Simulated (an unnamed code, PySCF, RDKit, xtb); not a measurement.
# C2H5AlFGa: from the formula to a structure, part 3 of 3

Given the formula C2H5AlFGa and nothing else, which arrangement of the atoms is the most stable in the gas at 298.15 K, and what are its properties?

xtb, the unnamed code and PySCF; isolated molecules. Earlier steps stand in the parts before.

**14. Density, orbitals and dipole (PBE0/def2-TZVPD)**

The input, input.yaml:

```yaml
crystal:
  periodic: [false, false, false]
  atoms:
    - {symbol: C, position_ang: [-0.012071, -0.100248, -0.046446]}
    - {symbol: C, position_ang: [-2.696004, -1.115291, -1.993100]}
    - {symbol: Al, position_ang: [-0.860312, -1.183463, -1.424480]}
    - {symbol: F, position_ang: [0.160504, -2.207317, -2.293702]}
    - {symbol: Ga, position_ang: [-3.257370, 0.030079, -3.597078]}
    - {symbol: H, position_ang: [0.450974, -0.734270, 0.723057]}
    - {symbol: H, position_ang: [-0.716491, 0.575193, 0.456038]}
    - {symbol: H, position_ang: [0.798388, 0.509848, -0.470783]}
    - {symbol: H, position_ang: [-3.335743, -0.779132, -1.156801]}
    - {symbol: H, position_ang: [-3.015885, -2.132333, -2.288014]}
basis:
  gaussian:
    orbitals: def2-TZVPD
hamiltonian:
  xc: pbe0
output:
  forces: true
  orbitals: {seedname: orbitals}
```

On the command line:

```sh
dft run input.yaml --threads 2 --pin off --max-ram 4350MiB --events-out events.jsonl --progress --plain --runs-dir runs
```

The log of the run (excerpt; [...] marks lines left out):

```text
Warning: RAYON_NUM_THREADS=2 ignored (pool sized by the plan → 2); use --threads N
Functional definition: PBE0
  name "PBE0"
[...]
1518 factors; their error is unknown
[...]
mean field -63836.66876180 eV, -2345.9543069478 hartree, gradient 1.1e-5 eV, S^2 0.000000; 0 other end points of the search recorded, 0 dependent functions left out
[...]
reference -63836.66880898 eV, -2345.9543086818 hartree; 35, 35 occupied and 221, 221 virtual orbitals, 1518 factors
[...]
Atom 5 at     0.450974    -0.734270     0.723057 Å, force    -0.073360     0.086340    -0.102667 eV/Å
Atom 6 at    -0.716491     0.575193     0.456038 Å, force     0.099624    -0.101742    -0.076227 eV/Å
Atom 7 at     0.798388     0.509848    -0.470783 Å, force    -0.119365    -0.078897     0.052902 eV/Å
Atom 8 at    -3.335743    -0.779132    -1.156801 Å, force     0.091847    -0.039484    -0.140418 eV/Å
Atom 9 at    -3.015885    -2.132333    -2.288014 Å, force     0.036101     0.162122     0.022740 eV/Å
Dipole moment:    -0.353086     0.222218     0.211422 e Å
```

It took 9.9 s on 2 threads of Arm Neoverse V2, shared host; peak memory 0.86 GiB.

**15. Frequencies after a tight-binding relaxation (GFN2-xTB)**

The input, start.xyz:

```xyz
10
c716a
C     -0.012071    -0.100248    -0.046446
C     -2.696004    -1.115291    -1.993100
Al    -0.860312    -1.183463    -1.424480
F      0.160504    -2.207317    -2.293702
Ga    -3.257370     0.030079    -3.597078
H      0.450974    -0.734270     0.723057
H     -0.716491     0.575193     0.456038
H      0.798388     0.509848    -0.470783
H     -3.335743    -0.779132    -1.156801
H     -3.015885    -2.132333    -2.288014
```

On the command line:

```sh
xtb start.xyz --gfn 2 --ohess tight
```

The log of the run (excerpt; [...] marks lines left out):

```text
[...]
         ::                     SUMMARY                     ::
         :::::::::::::::::::::::::::::::::::::::::::::::::::::
         :: total energy             -13.871126760102 Eh    ::
         :: gradient norm              0.000390867693 Eh/a0 ::
         :: HOMO-LUMO gap              3.369037349454 eV    ::
         ::.................................................::
         :: SCC energy               -13.982249872910 Eh    ::
         :: -> isotropic ES            0.053266235169 Eh    ::
         :: -> anisotropic ES          0.005122046790 Eh    ::
         :: -> anisotropic XC         -0.000667848880 Eh    ::
         :: -> dispersion             -0.005138643031 Eh    ::
         :: repulsion energy           0.111123112808 Eh    ::
         :: add. restraining           0.000000000000 Eh    ::
         :: total charge              -0.000000000000 e     ::
         :::::::::::::::::::::::::::::::::::::::::::::::::::::
[...]
          | TOTAL ENERGY              -13.871126760102 Eh   |
          | TOTAL ENTHALPY            -13.802417027110 Eh   |
          | TOTAL FREE ENERGY         -13.848281445385 Eh   |
          | GRADIENT NORM               0.000390821927 Eh/α |
[...]
```

**16. Electronic excitations (TD-B3LYP/def2-SVPD)**

An in-house driver calls PySCF's response routines at TD-B3LYP/def2-SVPD; it has no typed input.

The log of the run:

```text
coarse grid: 41792 points
cycle   1  E = -2345.8931185515  dE = -4.293e-01  |g| = 9.128e-01  |ddm| = 3.551e+00
cycle   2  E = -2345.6100184505  dE =  2.831e-01  |g| = 1.483e+00  |ddm| = 2.139e+00
cycle   3  E = -2346.0595459533  dE = -4.495e-01  |g| = 1.479e-01  |ddm| = 1.320e+00
cycle   4  E = -2346.0635297875  dE = -3.984e-03  |g| = 4.783e-02  |ddm| = 1.658e-01
cycle   5  E = -2346.0639512521  dE = -4.215e-04  |g| = 1.170e-02  |ddm| = 6.135e-02
cycle   6  E = -2346.0639979871  dE = -4.674e-05  |g| = 3.853e-03  |ddm| = 1.967e-02
cycle   7  E = -2346.0640012862  dE = -3.299e-06  |g| = 9.788e-04  |ddm| = 4.769e-03
final grid: 86064 points
cycle   8  E = -2346.0640351581  dE =  2.250e-07  |g| = 1.432e-03  |ddm| = 4.744e-03
cycle   9  E = -2346.0640342951  dE =  8.630e-07  |g| = 2.259e-03  |ddm| = 4.097e-03
cycle  10  E = -2346.0640357520  dE = -1.457e-06  |g| = 1.516e-04  |ddm| = 2.454e-03
cycle  11  E = -2346.0640357599  dE = -7.805e-09  |g| = 2.654e-05  |ddm| = 2.387e-04
cycle  12  E = -2346.0640357600  dE = -1.401e-10  |g| = 5.570e-06  |ddm| = 2.695e-05
converged SCF energy = -2346.0640357600

Static polarisability (au): isotropic 91.953, principal 74.905 79.525 121.429

Singlet excitations
state   eV       nm        f      main configurations
  1   3.1808    389.8   0.03271   H->L 0.98
  2   3.2262    384.3   0.03950   H->L+1 0.98
  3   4.7131    263.1   0.20112   H->L+2 0.89, H->L+3 0.09
  4   4.7471    261.2   0.12386   H->L+3 0.90, H->L+2 0.08
  5   5.2623    235.6   0.00787   H-1->L 0.60, H-1->L+1 0.37
  6   5.3373    232.3   0.03922   H-1->L+1 0.59, H-1->L 0.35
  7   5.9258    209.2   0.04668   H->L+4 0.85
  8   6.1161    202.7   0.11369   H->L+6 0.73, H->L+5 0.12, H->L+4 0.09

Triplet excitations (Tamm-Dancoff, eV): 2.3505 2.3801 4.2055
```

The roots found:

| excited state | energy (eV) | strength |
| --- | --- | --- |
| 1 | 3.181 | 0.0327 |
| 2 | 3.226 | 0.0395 |
| 3 | 4.713 | 0.2011 |
| 4 | 4.747 | 0.1239 |
| 5 | 5.262 | 0.0079 |
| 6 | 5.337 | 0.0392 |
| 7 | 5.926 | 0.0467 |
| 8 | 6.116 | 0.1137 |

**17. NMR shieldings (GIAO PBE0/pcSseg-1)**

An in-house driver calls PySCF's response routines at GIAO PBE0/pcSseg-1; it has no typed input.

The log of the run:

```text
coarse grid: 41792 points
cycle   1  E = -2345.4631948393  dE = -4.776e-01  |g| = 1.158e+00  |ddm| = 2.896e+00
cycle   2  E = -2345.2748324678  dE =  1.884e-01  |g| = 1.532e+00  |ddm| = 1.714e+00
cycle   3  E = -2345.6366291581  dE = -3.618e-01  |g| = 1.591e-01  |ddm| = 1.119e+00
cycle   4  E = -2345.6403705227  dE = -3.741e-03  |g| = 6.535e-02  |ddm| = 1.394e-01
cycle   5  E = -2345.6409924329  dE = -6.219e-04  |g| = 7.843e-03  |ddm| = 4.791e-02
cycle   6  E = -2345.6410067511  dE = -1.432e-05  |g| = 3.334e-03  |ddm| = 1.231e-02
cycle   7  E = -2345.6410092456  dE = -2.495e-06  |g| = 1.061e-03  |ddm| = 3.813e-03
final grid: 86064 points
cycle   8  E = -2345.6410380757  dE =  1.887e-07  |g| = 1.400e-03  |ddm| = 2.381e-03
cycle   9  E = -2345.6410374830  dE =  5.927e-07  |g| = 2.034e-03  |ddm| = 3.050e-03
cycle  10  E = -2345.6410386021  dE = -1.119e-06  |g| = 1.208e-04  |ddm| = 1.805e-03
cycle  11  E = -2345.6410386062  dE = -4.093e-09  |g| = 2.628e-05  |ddm| = 1.543e-04
cycle  12  E = -2345.6410386063  dE = -1.014e-10  |g| = 3.586e-06  |ddm| = 1.700e-05
converged SCF energy = -2345.6410386063

GIAO shielding tensors (ppm)
atom      isotropic    diamagn.    paramagn.     s11        s22        s33       span
  0 C      195.203     254.106     -58.903    191.705    194.363    199.542      7.837
  1 C      113.225     257.930    -144.705     11.875    117.983    209.818    197.943
  2 Al     356.253     795.732    -439.480    251.240    323.793    493.725    242.485
  3 F      306.326     469.788    -163.462    193.868    346.324    378.786    184.919
  4 Ga     902.402    2633.985   -1731.583     10.127     90.892   2606.188   2596.061
  5 H       31.722      31.280       0.442     27.363     28.405     39.399     12.036
  6 H       31.857      31.981      -0.125     27.487     29.435     38.649     11.162
  7 H       31.671      31.293       0.378     27.567     28.640     38.806     11.239
  8 H       30.151      31.817      -1.665     26.511     31.586     32.357      5.846
  9 H       30.285      28.349       1.936     26.747     30.718     33.389      6.642
```

Isotropic shieldings (absolute, not shifts):

| atoms | shielding (ppm) |
| --- | --- |
| C1 | 195.2 |
| C2 | 113.2 |
| Al3 | 356.3 |
| F4 | 306.3 |
| Ga5 | 902.4 |
| H6 | 31.72 |
| H7 | 31.86 |
| H8 | 31.67 |
| H9 | 30.15 |
| H10 | 30.28 |

**18. The cation at the same geometry (PBE0/def2-TZVPD)**

The input, input.yaml:

```yaml
crystal:
  periodic: [false, false, false]
  atoms:
    - symbol: C
      position_ang: [-0.012071, -0.100248, -0.046446]
    - symbol: C
      position_ang: [-2.696004, -1.115291, -1.993100]
    - symbol: Al
      position_ang: [-0.860312, -1.183463, -1.424480]
    - symbol: F
      position_ang: [0.160504, -2.207317, -2.293702]
    - symbol: Ga
      position_ang: [-3.257370, 0.030079, -3.597078]
    - symbol: H
      position_ang: [0.450974, -0.734270, 0.723057]
    - symbol: H
      position_ang: [-0.716491, 0.575193, 0.456038]
    - symbol: H
      position_ang: [0.798388, 0.509848, -0.470783]
    - symbol: H
      position_ang: [-3.335743, -0.779132, -1.156801]
    - symbol: H
      position_ang: [-3.015885, -2.132333, -2.288014]
basis:
  gaussian:
    orbitals: def2-TZVPD
total_charge: 1
magnetization:
  spin_polarized: true
  initial_magnetization: 1
hamiltonian:
  xc: {name: PBE0}
```

On the command line:

```sh
dft run input.yaml --threads 2 --pin off --max-ram 4350MiB --events-out events.jsonl --progress --plain --runs-dir runs
```

The log of the run (excerpt; [...] marks lines left out):

```text
Warning: RAYON_NUM_THREADS=2 ignored (pool sized by the plan → 2); use --threads N
[... 2 set-up lines as earlier in the session ...]
[...]
1518 factors; their error is unknown
[...]
mean field -63828.82754659 eV, -2345.6661476040 hartree, gradient 2.1e-5 eV, S^2 0.759848; 0 other end points of the search recorded, 0 dependent functions left out
reference -63828.82758831 eV, -2345.6661491372 hartree; 35, 34 occupied and 221, 222 virtual orbitals, 1518 factors
Total energy: -63828.82758831 eV, -2345.6661491372 hartree
```

It took 15 s on 2 threads of Arm Neoverse V2, shared host; peak memory 1 GiB.

Difference from the parent: 7.84 eV.

**19. The anion at the same geometry (PBE0/def2-TZVPD)**

input.yaml: that of step 18 with these lines changed.

```diff
@@ -26,3 +26,3 @@
     orbitals: def2-TZVPD
-total_charge: 1
+total_charge: -1
 magnetization:
@@ -31,2 +31,4 @@
 hamiltonian:
-  xc: {name: PBE0}
+  xc: pbe0
+scf:
+  lower_state_search: off
```

On the command line:

```sh
dft run input.yaml --threads 2 --pin off --max-ram 4350MiB --events-out events.jsonl --progress --plain --runs-dir runs
```

The log of the run (excerpt; [...] marks lines left out):

```text
Warning: RAYON_NUM_THREADS=2 ignored (pool sized by the plan → 2); use --threads N
[... 2 set-up lines as earlier in the session ...]
[...]
1518 factors; their error is unknown
[...]
mean field -63836.78549223 eV, -2345.9585967121 hartree, gradient 8.7e-6 eV, S^2 0.754576; 0 other end points of the search recorded, 0 dependent functions left out
reference -63836.78554921 eV, -2345.9585988060 hartree; 36, 35 occupied and 220, 221 virtual orbitals, 1518 factors
Total energy: -63836.78554921 eV, -2345.9585988060 hartree
Checks for a lower state left out: stability, starts, cluster_reference, orbital_swaps, neighbouring_geometries, increment
```

It took 15 s on 2 threads of Arm Neoverse V2, shared host; peak memory 0.93 GiB.

Parent less the species with the added electron: 0.12 eV.

**20. The triplet at the same geometry (PBE0/def2-TZVPD)**

The input, input.yaml:

```yaml
crystal:
  periodic: [false, false, false]
  atoms:
    - {symbol: C, position_ang: [-0.012071, -0.100248, -0.046446]}
    - {symbol: C, position_ang: [-2.696004, -1.115291, -1.993100]}
    - {symbol: Al, position_ang: [-0.860312, -1.183463, -1.424480]}
    - {symbol: F, position_ang: [0.160504, -2.207317, -2.293702]}
    - {symbol: Ga, position_ang: [-3.257370, 0.030079, -3.597078]}
    - {symbol: H, position_ang: [0.450974, -0.734270, 0.723057]}
    - {symbol: H, position_ang: [-0.716491, 0.575193, 0.456038]}
    - {symbol: H, position_ang: [0.798388, 0.509848, -0.470783]}
    - {symbol: H, position_ang: [-3.335743, -0.779132, -1.156801]}
    - {symbol: H, position_ang: [-3.015885, -2.132333, -2.288014]}
basis:
  gaussian: {orbitals: def2-TZVPD}
magnetization: {spin_polarized: true, initial_magnetization: 2}
hamiltonian: {xc: pbe0}
```

On the command line:

```sh
dft run input.yaml --threads 2 --pin off --max-ram 4350MiB --events-out events.jsonl --progress --plain --runs-dir runs
```

The log of the run (excerpt; [...] marks lines left out):

```text
Warning: RAYON_NUM_THREADS=2 ignored (pool sized by the plan → 2); use --threads N
[... 2 set-up lines as earlier in the session ...]
[...]
1518 factors; their error is unknown
[...]
mean field -63834.40618763 eV, -2345.8711588808 hartree, gradient 3.1e-6 eV, S^2 2.005774; 3 other end points of the search recorded, 0 dependent functions left out
reference -63834.40623642 eV, -2345.8711606739 hartree; 36, 34 occupied and 220, 222 virtual orbitals, 1518 factors
Total energy: -63834.40623642 eV, -2345.8711606739 hartree
```

Wall time 61 s (2 threads of Arm Neoverse V2, shared host); peak memory 1.5 GiB.

It lies 2.26 eV above the singlet.

**21. Results**

What follows sums up all 3 parts.

| quantity | value |
| --- | --- |
| lowest structure found | [CH3][Al]([F])[CH2][Ga] ‡, singlet, C1 |
| next finalist | [CH3][CH]([Ga])[AlH][F] ‡, singlet, 17.9 kcal/mol higher in G |
| share at equilibrium, among the finalists | 100.0 % |
| funnel | 89 starts, 63 minima at GFN2-xTB, 19 screening runs, 4 rescued, 3 relaxed, 3 ranked |
| harmonic wavenumbers, lowest and highest (PBE0-D3(BJ)/pcseg-1) | 33 and 3157 cm⁻¹ |
| rotational constants, same geometry | 0.1562, 0.03147, 0.02833 cm⁻¹ |
| dipole moment (PBE0/def2-TZVPD) | 2.25 D |
| HOMO energy (PBE0/def2-TZVPD) | -5.95 eV |
| LUMO energy (PBE0/def2-TZVPD) | -1.57 eV |
| HOMO–LUMO gap (PBE0/def2-TZVPD) | 4.38 eV |
| lowest excitation (TD-B3LYP/def2-SVPD) | 3.18 eV (f = 0.033) |
| strongest of the states computed, same level | 4.71 eV (f = 0.201) |
| lowest triplet excitation, same level, Tamm-Dancoff | 2.35 eV |
| vertical ionisation energy | 7.84 eV |
| vertical electron affinity | 0.12 eV |
| vertical triplet less singlet | +2.26 eV |

In words: `[CH3][Al]([F])[CH2][Ga]` ‡ comes out lowest. The margin of 17.9 kcal/mol over the next finalist is beyond the usual error of the last level; it says nothing of structures that weren't ranked. PBE0-D3(BJ)/pcseg-1, HF/def2-SVP and MP2/def2-SVP already put its bonding pattern lowest among the structures in one piece. The search is not exhaustive (a finite list of starts, one conformer a finalist), so a lower isomer can't be ruled out. Patterns outside the rules of the enumeration were met only by chance. The lowest isomer need not be the one that is made and kept in a bottle, which depends on barriers.

‡ marks the bonded skeleton alone, with all bonds drawn single: no Lewis structure was assigned that passes a check against the bond lengths.
